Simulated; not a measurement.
Run this with the Python package of the program (0.2.0) and show what comes out.

The script, `ca_alloy.py`:
```python
"""Ordered Ca-Lu cells across composition, after relaxing atoms and volume at fixed cell shape."""

from collections import Counter
import warnings

import dft as az
import numpy as np


def fcc(A, a):
    return (
        az.Lattice.fcc(a)
        .space_group(225)
        .atom(A, (0, 0, 0))
        .primitive()
    )

A_FIRST, A_LAST = 5.59, 4.9


def solve(name, crystal):
    calc = (
        crystal.calculation()
        .basis(450)
        .functional("PBE")
        .kpoints(spacing=0.27)
        .occupations("fermi_dirac", width=0.1)
        .band_table()
    )
    calc = calc.relax(force_tolerance=0.01, max_steps=60, fix_cell=["shape"])
    return calc.run()


def volume_per_atom(outcome):
    return abs(np.linalg.det(outcome.lattice.cell_ang)) / len(outcome.lattice.sites)


def counts(outcome):
    return Counter(site.symbol for site in outcome.lattice.sites)


def main() -> None:
    warnings.simplefilter("ignore")

    # swap the mixed sites of the conventional cell one by one
    phases = {}
    for k in range(4 + 1):
        a = A_FIRST + (A_LAST - A_FIRST) * k / 4
        cell = fcc("Ca", a).conventional().resolved()
        sites = [site.position for site in cell.sites if site.symbol == "Ca"]
        for position in sites[:k]:
            cell = cell.substitution("Lu", at=position, replaces="Ca")
        phases[f"Ca{4 - k}Lu{k}"] = cell.resolved()

    done = {}
    for name, crystal in phases.items():
        done[name] = solve(name, crystal)
        print(f"{name}: {done[name].report['energy_sigma0_ev']:.4f} eV, {len(done[name].lattice.sites)} atoms")

    # x is the share of the second element on the mixed sites; both end members stand on this same lattice
    x = {name: counts(o)["Lu"] / (counts(o)["Ca"] + counts(o)["Lu"]) for name, o in done.items()}
    first, last = min(x, key=x.get), max(x, key=x.get)
    energy = {name: o.report["energy_sigma0_ev"] / len(o.lattice.sites) for name, o in done.items()}
    volume = {name: volume_per_atom(o) for name, o in done.items()}
    rows = []
    for name in sorted(done, key=x.get):
        line = lambda table: (1 - x[name]) * table[first] + x[name] * table[last]
        rows.append((name, x[name], 1000 * (energy[name] - line(energy)), volume[name], 100 * (volume[name] / line(volume) - 1)))
    print("| cell | x(Lu) | E_mix (meV/atom) | V (A^3/atom) | excess V (%) |")
    print("| --- | --- | --- | --- | --- |")
    for row in rows:
        print(f"| {row[0]} | {row[1]:.3f} | {row[2]:+.1f} | {row[3]:.3f} | {row[4]:+.2f} |")
    # a fit of these few cells to Omega x(1 - x); small periodic cells, not a random solution
    shape = np.array([row[1] * (1 - row[1]) for row in rows])
    print("Omega =", round(float(shape @ [row[2] for row in rows] / (shape @ shape)), 1), "meV/atom")


if __name__ == "__main__":
    main()
```

```console
$ python ca_alloy.py
Ca4Lu0: -7267.4478 eV, 4 atoms
Ca3Lu1: -20182.3900 eV, 4 atoms
Ca2Lu2: -33097.6707 eV, 4 atoms
Ca1Lu3: -46013.4225 eV, 4 atoms
Ca0Lu4: -58929.5044 eV, 4 atoms
| cell | x(Lu) | E_mix (meV/atom) | V (A^3/atom) | excess V (%) |
| --- | --- | --- | --- | --- |
| Ca4Lu0 | 0.000 | +0.0 | 42.258 | +0.00 |
| Ca3Lu1 | 0.250 | +143.0 | 38.417 | -1.45 |
| Ca2Lu2 | 0.500 | +201.4 | 34.820 | -2.47 |
| Ca1Lu3 | 0.750 | +142.0 | 31.548 | -2.71 |
| Ca0Lu4 | 1.000 | +0.0 | 29.148 | +0.00 |
Omega = 781.3 meV/atom
```

Mixing energies: +143 meV an atom at x(Lu) = 0.25 (volume -1.4 % off the straight line), +201 meV an atom at x(Lu) = 0.50 (volume -2.5 % off the straight line) and +142 meV an atom at x(Lu) = 0.75 (volume -2.7 % off the straight line). All are positive, so the end members on this lattice are favoured over these cells.

What to keep in mind:
- Total energies depend on the potentials; only differences at equal settings carry meaning.
- For the metals among these phases the mesh is modest: differences between phases can be off by up to 40 meV an atom.
- Atoms and volume are relaxed with the cell's shape held, which in cells of lower than cubic symmetry can hide stresses and shift volumes.
- These are small ordered cells, with both end members on the same lattice, which need not be their own; they aren't random solutions. Differences under about 40 meV an atom lie within the error of mesh and functional.
- The cells are prototypes set up for this calculation and needn't exist.
- Wall time of the script: 69 s on 1 thread of Intel(R) Xeon(R) 6975P-C (Granite Rapids) (shared host), peak memory 0.57 GiB.
